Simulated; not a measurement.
# Ge: one candidate structure, part 2 of 2

Aim: relax Ge from this start, samarium (9R) type (R-3m, No. 166), and see where it ends.

DFT PBEsol, scalar-relativistic, plane waves, PAW. Earlier steps stand in the parts before.

## Step 4: Relaxing cell and atoms

input.yaml

```yaml
crystal:
  lattice:
    - [1.5816512783, 0.9131667913, 6.4627154982]
    - [-1.5816512783, 0.9131667913, 6.4627154982]
    - [0.0, -1.8263335826, 6.4627154982]
  atoms:
    - { symbol: Ge, position: [0.0, 0.0, 0.0] }
    - { symbol: Ge, position: [0.2252403138, 0.2252403138, 0.2252403138] }
    - { symbol: Ge, position: [0.7747596862, 0.7747596862, 0.7747596862] }
basis:
  ecutwfc: 420
kpoints:
  mp_grid: { grid: [18, 18, 18] }
hamiltonian:
  xc: pbesol
scf:
  occupations: { method: gaussian, width: 0.1 }
output:
  forces: true
  stress: true
  eigenvalues: true
relax:
  adjacent_minimum: "off"
  f_tol: 0.01
  max_steps: 80
  cell: { stress_tol: 0.05 }
```

Output:

```text
Warning: RAYON_NUM_THREADS=1 ignored (pool sized by the plan → 1); use --threads N
basis.fft_grid_basis auto: the FFT boxes are laid along the combinations [[1, 0, -1], [0, 1, -1], [0, 0, 1]] of the cell's own vectors, 3.163, 3.163 and 6.716 Å long. The dense box has 24×24×45 points. Along the cell's own vectors, as sized, it would have 45×45×45, 3.52 times as many. Of the 12 symmetry operations that the crystal satisfies within crystal.symmetry.tolerance (time reversal apart; of a slab, those that keep its plane) the dense box along the cell's own vectors carries 12, and the one as laid loses 8 of those. basis.fft_grid_basis: typed keeps the cell's own vectors: state it where this run's energies or levels are differenced outside the engine with another run's, or held beside a run that keeps those vectors.
Engine: dft, x86_64-unknown-linux-gnu
Pseudopotentials: kind: paw
Pseudopotential: Ge, paw, valence charge 14, recommended cutoff 420 eV (normal), Ge.paw
Functional definition: PBEsol
  exchange = pbesol_x
  correlation = pbesol_c
Crystal: 3 atoms, lattice volume = 56.005 Å³
Basis set: ecut = 420 eV, 1077 PW (Γ), FFT grids on a1−a3, a2−a3, a3, exchange–correlation on 48×48×90 points (8 copies of the dense FFT grid, shifted against one another)
Bands: 26, of which v1, the nominal top of the filled ones, is band 21 counted from 1 (20 counted from 0)
Symmetry: 12 space group operations
Space group: R-3m (ITA 166), of the structure as read, at distance tolerance 3.8e-5 Å
k-points: 580 of 5832
Non-local potential: Ge, projectors of the file, l = 0: 2, l = 1: 2, l = 2: 3, l = 3: 1
PAW form: soft (Blöchl's): semilocal exchange-correlation on the pseudo side does not see the compensation charge
PAW frozen core: Ge, regenerated for the run's functional, and the local potential with it (the file was generated under x = pbe(κ = 0.804, μ = 0.2195149727645171), c = pbe(β = 0.06672455060314922))
PAW one-centre angular grid: Ge, 590 points (default); XC on 64 Gauss nodes
Initial density: superposition of atomic densities (neutral atoms: chi_scale 0, normalization atom), corrected by the library's trained network
Initial wavefunctions: pseudopotential atomic-orbital guess
Functional: x = pbesol(κ = 0.804, μ = 0.12345679012345678), c = pbesol(β = 0.046)
SCF iter   1: F=—  HF=-12759.563323 eV  |F-HF|=—  |Δ(HF+E_count)|=         —  Δρ=1.87e-3  dr2=1.14e-3  ethr=1.77e-3  ⟨swp⟩=5.4  Hψ=56000  notcnv=0
preconditioner: auto → Kerker (q_TF=auto, 2.601 Å⁻¹)  [metal: Δε(μ)=0.011 eV  Ē_g=22.510 eV  σ=0.100 eV  W_gap=0.06  n_scr=16 (ndim 8)  ℏωp=32.2 eV  f_vac=0.000  D(μ)=1.24/eV (n_scr^D=4)]
SCF iter   2: F=—  HF=-12759.561719 eV  |F-HF|=—  |Δ(HF+E_count)|=   1.60e-3  Δρ=8.59e-4  dr2=2.44e-4  ethr=2.71e-6  ⟨swp⟩=2.0  Hψ=31523  notcnv=0
SCF iter   3: F=—  HF=-12759.561760 eV  |F-HF|=—  |Δ(HF+E_count)|=   4.05e-5  Δρ=4.99e-4  dr2=9.10e-5  ethr=5.80e-7  ⟨swp⟩=1.0  Hψ=14657  notcnv=0
SCF iter   4: F=—  HF=-12759.561763 eV  |F-HF|=—  |Δ(HF+E_count)|=   3.46e-6  Δρ=5.20e-5  dr2=1.37e-6  ethr=2.17e-7  ⟨swp⟩=2.2  Hψ=20390  notcnv=0
SCF iter   5: F=—  HF=-12759.561764 eV  |F-HF|=—  |Δ(HF+E_count)|=   4.18e-7  Δρ=1.11e-5  dr2=1.19e-7  ethr=3.27e-9  ⟨swp⟩=3.0  Hψ=26866  notcnv=0
SCF iter   6: F=-12759.561763 eV  HF=-12759.561764 eV  |F-HF|=4.00e-8  |Δ(HF+E_count)|=   1.51e-8  Δρ=5.22e-6  dr2=1.84e-8  ethr=2.38e-10  ⟨swp⟩=5.4  Hψ=49817  notcnv=0
SCF 1 converged in 6 iterations: F = -12759.561763 eV  dr2 = 1.84e-8
relax step   1: F+E_penalty+E_count = -12759.56176347 eV  Δ(F+E_penalty+E_count) = +0.000e0 eV  max|allowed force component| = 1.583e-1 eV/Å  Δτ_max = 0.0000 Å  P = +0.389 GPa  Ω = 56.005 Å³  (6 SCF iters, dr2 threshold 1.00e-7 eV, accepted)
Crystal: 3 atoms, lattice volume = 55.423 Å³
Basis set: ecut = 420 eV, 1097 PW (Γ), FFT grids on a1−a3, a2−a3, a3, exchange–correlation on 48×48×90 points (8 copies of the dense FFT grid, shifted against one another)
Initial density: handed on by an earlier stage of this run
Initial wavefunctions: those handed on with the density
iter 1 solved again at ethr=9.84e-6 eV; its pass at ethr=3.10e-3 eV (dr2=4.13e-3 eV) is discarded
SCF iter   1: F=—  HF=-12759.594094 eV  |F-HF|=—  |Δ(HF+E_count)|=         —  Δρ=1.55e-3  dr2=4.15e-3  ethr=9.84e-6  ⟨swp⟩=1.0  Hψ=78845  notcnv=0
preconditioner: auto → Kerker (q_TF=auto, 2.605 Å⁻¹)  [metal: Δε(μ)=0.005 eV  Ē_g=22.571 eV  σ=0.100 eV  W_gap=0.03  n_scr=16 (ndim 8)  ℏωp=32.3 eV  f_vac=0.000  D(μ)=1.30/eV (n_scr^D=4)]
SCF iter   2: F=—  HF=-12759.593738 eV  |F-HF|=—  |Δ(HF+E_count)|=   3.56e-4  Δρ=1.01e-3  dr2=1.91e-3  ethr=9.84e-6  ⟨swp⟩=1.0  Hψ=15080  notcnv=0
SCF iter   3: F=—  HF=-12759.593414 eV  |F-HF|=—  |Δ(HF+E_count)|=   3.24e-4  Δρ=2.00e-4  dr2=2.12e-5  ethr=4.55e-6  ⟨swp⟩=1.9  Hψ=16279  notcnv=0
SCF iter   4: F=—  HF=-12759.593413 eV  |F-HF|=—  |Δ(HF+E_count)|=   1.32e-6  Δρ=1.03e-4  dr2=5.36e-6  ethr=5.05e-8  ⟨swp⟩=2.0  Hψ=27171  notcnv=0
SCF iter   5: F=—  HF=-12759.593413 eV  |F-HF|=—  |Δ(HF+E_count)|=   1.20e-7  Δρ=2.29e-5  dr2=5.82e-7  ethr=1.28e-8  ⟨swp⟩=2.7  Hψ=27163  notcnv=0
SCF iter   6: F=-12759.593413 eV  HF=-12759.593413 eV  |F-HF|=1.88e-8  |Δ(HF+E_count)|=   1.23e-7  Δρ=5.77e-6  dr2=2.53e-8  ethr=7.14e-10  ⟨swp⟩=4.4  Hψ=48890  notcnv=0
SCF 2 converged in 6 iterations: F = -12759.593413 eV  dr2 = 2.53e-8
relax step   2: F+E_penalty+E_count = -12759.59341314 eV  Δ(F+E_penalty+E_count) = -3.165e-2 eV  max|allowed force component| = 6.464e-2 eV/Å  Δτ_max = 0.0237 Å  P = +0.702 GPa  Ω = 55.423 Å³  energy of the carried Pulay correction = +1.086e-4 eV  (6 SCF iters, dr2 threshold 3.00e-7 eV, accepted)
Crystal: 3 atoms, lattice volume = 56.463 Å³
Basis set: ecut = 420 eV, 1091 PW (Γ), FFT grids on a1−a3, a2−a3, a3, exchange–correlation on 48×48×90 points (8 copies of the dense FFT grid, shifted against one another)
iter 1 solved again at ethr=5.46e-6 eV; its pass at ethr=3.10e-3 eV (dr2=2.29e-3 eV) is discarded
SCF iter   1: F=—  HF=-12759.627642 eV  |F-HF|=—  |Δ(HF+E_count)|=         —  Δρ=1.99e-3  dr2=2.53e-3  ethr=5.46e-6  ⟨swp⟩=2.6  Hψ=88555  notcnv=0
preconditioner: auto → Kerker (q_TF=auto, 2.597 Å⁻¹)  [metal: Δε(μ)=0.008 eV  Ē_g=22.501 eV  σ=0.100 eV  W_gap=0.04  n_scr=16 (ndim 8)  ℏωp=32.0 eV  f_vac=0.000  D(μ)=1.63/eV (n_scr^D=4)]
SCF iter   2: F=—  HF=-12759.627334 eV  |F-HF|=—  |Δ(HF+E_count)|=   3.09e-4  Δρ=1.34e-3  dr2=1.17e-3  ethr=5.46e-6  ⟨swp⟩=1.0  Hψ=15080  notcnv=0
SCF iter   3: F=—  HF=-12759.627029 eV  |F-HF|=—  |Δ(HF+E_count)|=   3.05e-4  Δρ=1.52e-4  dr2=6.91e-6  ethr=2.80e-6  ⟨swp⟩=2.0  Hψ=18006  notcnv=0
SCF iter   4: F=—  HF=-12759.627047 eV  |F-HF|=—  |Δ(HF+E_count)|=   1.82e-5  Δρ=7.06e-5  dr2=1.99e-6  ethr=1.65e-8  ⟨swp⟩=2.0  Hψ=27150  notcnv=0
SCF iter   5: F=-12759.627047 eV  HF=-12759.627047 eV  |F-HF|=3.60e-8  |Δ(HF+E_count)|=   4.27e-7  Δρ=2.38e-5  dr2=2.64e-7  ethr=7.14e-10  ⟨swp⟩=2.9  Hψ=59410  notcnv=0
the search or the solves at the SCF's close seem to have found levels that the self-consistency loop had missed (the run counts 1). By its estimate they hold under 1e-12 electrons; where the run keeps them, the occupations were computed again with them
SCF 3 converged in 5 iterations: F = -12759.627047 eV  dr2 = 2.64e-7
relax step   3: F+E_penalty+E_count = -12759.62704739 eV  Δ(F+E_penalty+E_count) = -3.363e-2 eV  max|allowed force component| = 3.565e-2 eV/Å  Δτ_max = 0.0014 Å  P = -1.036 GPa  Ω = 56.463 Å³  energy of the carried Pulay correction = -8.469e-5 eV  (5 SCF iters, dr2 threshold 3.00e-7 eV, accepted)
[... 11 lines left out ...]
relax step   4: F+E_penalty+E_count = -12759.63210085 eV  Δ(F+E_penalty+E_count) = -5.053e-3 eV  max|allowed force component| = 1.723e-1 eV/Å  Δτ_max = 0.0187 Å  P = +3.012 GPa  Ω = 53.358 Å³  energy of the carried Pulay correction = +5.037e-4 eV  (6 SCF iters, dr2 threshold 3.00e-7 eV, accepted)
[... 11 lines left out ...]
relax step   5: F+E_penalty+E_count = -12759.64994295 eV  Δ(F+E_penalty+E_count) = -1.784e-2 eV  max|allowed force component| = 3.334e-2 eV/Å  Δτ_max = 0.0393 Å  P = -1.562 GPa  Ω = 56.352 Å³  energy of the carried Pulay correction = -6.421e-5 eV  (6 SCF iters, dr2 threshold 3.00e-7 eV, accepted)
[... 10 lines left out ...]
relax step   6: F+E_penalty+E_count = -12759.65807083 eV  Δ(F+E_penalty+E_count) = -8.128e-3 eV  max|allowed force component| = 1.443e-2 eV/Å  Δτ_max = 0.0084 Å  P = +0.029 GPa  Ω = 55.221 Å³  energy of the carried Pulay correction = +1.467e-4 eV  (5 SCF iters, dr2 threshold 3.00e-7 eV, accepted)
[... 9 lines left out ...]
relax step   7: F+E_penalty+E_count = -12759.65813453 eV  Δ(F+E_penalty+E_count) = -6.370e-5 eV  max|allowed force component| = 3.036e-4 eV/Å  Δτ_max = 0.0034 Å  P = -0.008 GPa  Ω = 55.231 Å³  energy of the carried Pulay correction = +1.448e-4 eV  (5 SCF iters, dr2 threshold 1.30e-8 eV, accepted)
[... 12 lines left out ...]
relax step   8: F+E_penalty+E_count = -12759.66114117 eV  Δ(F+E_penalty+E_count) = -3.007e-3 eV  max|allowed force component| = 7.377e-4 eV/Å  Δτ_max = 0.0000 Å  P = +0.150 GPa  Ω = 55.231 Å³  stress off target by 3.89e-1 GPa  SCF on the basis re-selected at this cell (its energy is not comparable with the rows above)  (7 SCF iters)
[... 9 lines left out ...]
relax step   9: F+E_penalty+E_count = -12759.66145303 eV  Δ(F+E_penalty+E_count) = -3.119e-4 eV  max|allowed force component| = 4.153e-4 eV/Å  Δτ_max = 0.0005 Å  P = +0.017 GPa  Ω = 55.326 Å³  energy of the carried Pulay correction = -2.133e-5 eV  (3 SCF iters, dr2 threshold 3.00e-7 eV, accepted)
iter 1 solved again at ethr=4.59e-9 eV; its pass at ethr=3.10e-3 eV (dr2=1.93e-6 eV) is discarded
SCF iter   1: F=—  HF=-12759.661471 eV  |F-HF|=—  |Δ(HF+E_count)|=         —  Δρ=1.99e-4  dr2=5.39e-7  ethr=4.59e-9  ⟨swp⟩=3.3  Hψ=93992  notcnv=0
preconditioner: auto → Kerker (q_TF=auto, 2.606 Å⁻¹)  [metal: Δε(μ)=0.007 eV  Ē_g=22.592 eV  σ=0.100 eV  W_gap=0.04  n_scr=18 (ndim 8)  ℏωp=32.4 eV  f_vac=0.000  D(μ)=1.43/eV (n_scr^D=4)]
SCF iter   2: F=—  HF=-12759.661473 eV  |F-HF|=—  |Δ(HF+E_count)|=   1.90e-6  Δρ=1.01e-4  dr2=1.54e-7  ethr=1.28e-9  ⟨swp⟩=1.0  Hψ=15109  notcnv=0
SCF iter   3: F=—  HF=-12759.661475 eV  |F-HF|=—  |Δ(HF+E_count)|=   2.13e-6  Δρ=5.30e-6  dr2=9.23e-9  ethr=3.66e-10  ⟨swp⟩=2.0  Hψ=25940  notcnv=0
SCF iter   4: F=—  HF=-12759.661475 eV  |F-HF|=—  |Δ(HF+E_count)|=   4.21e-9  Δρ=2.78e-6  dr2=2.65e-9  ethr=2.20e-11  ⟨swp⟩=2.0  Hψ=25650  notcnv=0
SCF iter   5: F=—  HF=-12759.661475 eV  |F-HF|=—  |Δ(HF+E_count)|=  6.77e-10  Δρ=3.18e-7  dr2=4.17e-11  ethr=6.32e-12  ⟨swp⟩=2.0  Hψ=17618  notcnv=0
SCF iter   6: F=-12759.661475 eV  HF=-12759.661475 eV  |F-HF|=1.27e-11  |Δ(HF+E_count)|=  2.36e-11  Δρ=9.50e-8  dr2=7.44e-12  ethr=1.00e-12  ⟨swp⟩=5.0  Hψ=56680  notcnv=0
SCF 10 converged in 6 iterations: F = -12759.661475 eV  dr2 = 7.44e-12
relax step  10: F+E_penalty+E_count = -12759.66147498 eV  Δ(F+E_penalty+E_count) = -2.196e-5 eV  max|allowed force component| = 4.496e-4 eV/Å  Δτ_max = 0.0000 Å  P = +0.017 GPa  Ω = 55.326 Å³  stress off target by 3.98e-2 GPa  SCF on the basis re-selected at this cell (its energy is not comparable with the rows above)  (6 SCF iters)
basis re-selected at this cell: Δ(F+E_penalty+E_count) = -2.196e-5 eV, ΔP = -0.000 GPa vs the last step (what re-selecting the basis moved, of the pressure what is left beyond the Pulay correction that the steps carried, after the strain that the cell walked since its last selection, with what the two solves' SCF thresholds leave and, on support functions, any second-order correction that the steps lacked; it is no measure of the basis error at this ecutwfc). This SCF's stress stands 3.98e-2 GPa from its target on what of the cell is left free (relax.cell.stress_tol is 5.00e-2 GPa) and its largest allowed force component is 4.50e-4 eV/Å (relax.f_tol is 1.00e-2 eV/Å): within both
SCF converged after 6 iterations
Free energy (F): -12759.661475 eV
Harris-Foulkes:  -12759.661475 eV  (|F-HF|=1.27e-11)
Internal energy: -12759.654323 eV  (E = F + TS)
E sigma→0 (E₀):  -12759.657899 eV
Entropy (-TS):   -0.007152 eV (-2.384 meV/atom)
Fermi energy:    11.363634 eV
--- Per-component energies (eV) ---
  E_band       = -329.768194
  E_kinetic    = 331.896774
  E_local      = -6332.347254  (includes V_loc(G=0)·N_el)
  E_nonlocal   = 1249.671818
  E_hartree    = 2767.136600
  E_xc         = -225.865923
  E_vxc        = -195.003437  (∫ρ·V_xc dr)
  E_paw        = -5925.687803  (= ΣΔE_a)
  E_vpaw       = -918.260254  (= ΣTr[D̂ρ^β])
  E_aug_tail   = 0.001019  (compensation charges beyond the density's cutoff)
  E_ewald      = -4627.213361
  E_core_change = 2.753809  (= ΣΔE_core)
  E_smearing   = -0.007152  (= −TS)
  E_closure    = -0.000000  (closes the sum)
  Σ components = -12759.661475   (vs F -12759.661475, Δ=0.00e0)
--- Forces (eV/Å), atoms counted from 1 ---
  atom   1  Ge    -0.00000000     0.00000000     0.00000000
  atom   2  Ge     0.00000000     0.00000000    -0.00044962
  atom   3  Ge    -0.00000000    -0.00000000     0.00044962
  max |Σ_I F_I| component: 1.85e-17 eV/Å
--- Stress (GPa, compression-positive) ---
        0.005088      -0.000000       0.000000
       -0.000000       0.005088       0.000000
        0.000000       0.000000       0.039828
  P = ⅓ Tr σ = 0.0167 GPa (0.167 kbar)
--- Band table (eV; the first three rows and the last of 580) ---
  k-point 0: bands = ["-13.3911", "-13.3895", "-13.3869", "-13.3869", "-13.3860", "-13.3788", "-13.3788", "-13.3779", "-13.3779", "-13.3452", "-13.3452", "-13.3062", "-13.3062", "-13.2958", "-13.2958", "-2.0585", "0.7045", "0.8471", "9.6558", "9.7616", "18.6823", "18.6823", "18.6894", "18.6894", "20.2695", "20.2695"]
  k-point 1: bands = ["-13.3910", "-13.3903", "-13.3870", "-13.3866", "-13.3844", "-13.3768", "-13.3763", "-13.3760", "-13.3754", "-13.3462", "-13.3457", "-13.3078", "-13.3060", "-13.2968", "-13.2957", "-1.9881", "0.7203", "0.9705", "9.5623", "9.9843", "17.6793", "18.1671", "18.2297", "18.5741", "19.9032", "20.3816"]
  k-point 2: bands = ["-13.3967", "-13.3924", "-13.3859", "-13.3827", "-13.3780", "-13.3736", "-13.3704", "-13.3696", "-13.3677", "-13.3485", "-13.3463", "-13.3115", "-13.3056", "-13.2997", "-13.2955", "-1.7766", "0.8369", "1.2711", "9.5562", "10.3721", "15.9180", "16.7409", "17.5266", "18.0141", "18.8742", "20.2123"]
  k-point 579: bands = ["-13.3924", "-13.3889", "-13.3874", "-13.3874", "-13.3851", "-13.3804", "-13.3804", "-13.3764", "-13.3764", "-13.3335", "-13.3335", "-13.3266", "-13.3266", "-13.2866", "-13.2866", "-1.4137", "-1.2759", "3.4464", "5.6532", "15.7260", "15.8904", "18.2280", "18.2280", "19.5974", "19.5974", "19.8271"]
--- Relaxed structure (8 steps of the walk, 8 accepted, 2 SCFs on fresh bases) ---
  F+E_penalty+E_count = -12759.66147498 eV   max|allowed force component| = 4.496e-4 eV/Å   (the final SCF, on the basis selected at the relaxed cell)
  cell:  # Å, volume = 55.3259 Å³
    - [1.4851497413036405, 0.8574516029285605, 7.240982180288762]
    - [-1.4851497413036405, 0.8574516029285605, 7.240982180288762]
    - [-6.596822758325077e-32, -1.714903205857121, 7.240982180288762]
  atoms:
    - { symbol: Ge, position: [-9.3201463136852e-22, -9.320146313685875e-22, -9.320146313689558e-22] }
    - { symbol: Ge, position: [0.22316567828170136, 0.22316567828170136, 0.22316567828170136] }
    - { symbol: Ge, position: [0.7768343217182987, 0.7768343217182987, 0.7768343217182987] }
```

It took 4.3 min on 1 thread of an x86-64 CPU, shared host; peak memory 1 GiB.

The steps of the relaxation:

```
step  E - E(step 1) (eV/cell)  largest force component (eV/Å)  pressure (GPa)  volume (Å³)
   1                   0.0000                          0.1583            0.39        56.01
   2                  -0.0316                          0.0646            0.70        55.42
   3                  -0.0653                          0.0356           -1.04        56.46
   4                  -0.0703                          0.1723            3.01        53.36
   5                  -0.0882                          0.0333           -1.56        56.35
   6                  -0.0963                          0.0144            0.03        55.22
   7                  -0.0964                          0.0003           -0.01        55.23
   8                  -0.0994                          0.0007            0.15        55.23
   9                  -0.0997                          0.0004            0.02        55.33
  10                  -0.0997                          0.0004            0.02        55.33
```

Step 1 is the start. Steps 8, 10 each repeat the geometry before them on a plane-wave basis chosen anew, so the energy can jump there without any move.

Lengths and angles in the start's conventional setting:

|  | before | after | change |
| --- | --- | --- | --- |
| a (Å) | 3.163 | 2.970 | -6.1 % |
| b (Å) | 3.163 | 2.970 | -6.1 % |
| c (Å) | 19.388 | 21.723 | +12.0 % |
| volume (Å³/atom) | 18.67 | 18.44 | -1.2 % |
| shortest distance (Å) | 2.780 | 2.944 | +5.9 % |
| space group (0.01 Å) | R-3m | R-3m | same |

The run keeps the 12 symmetry operations of the start, so it could not have lowered the symmetry.

## Step 5: Results

This closing draws on all 2 parts. Changes of volume or cell count from the first structure of part 1.

```
           quantity                                                                        value
cell (conventional)  a = 2.970 Å, b = 2.970 Å, c = 21.723 Å, α = 90.00°, β = 90.00°, γ = 120.00°
        space group                                                               R-3m (No. 166)
             volume                                                                18.44 Å³/atom
    gap on the mesh                                                                 none (metal)
```

The space group stayed R-3m, and from the first guess the volume went from 26.54 to 18.44 Å³/atom.
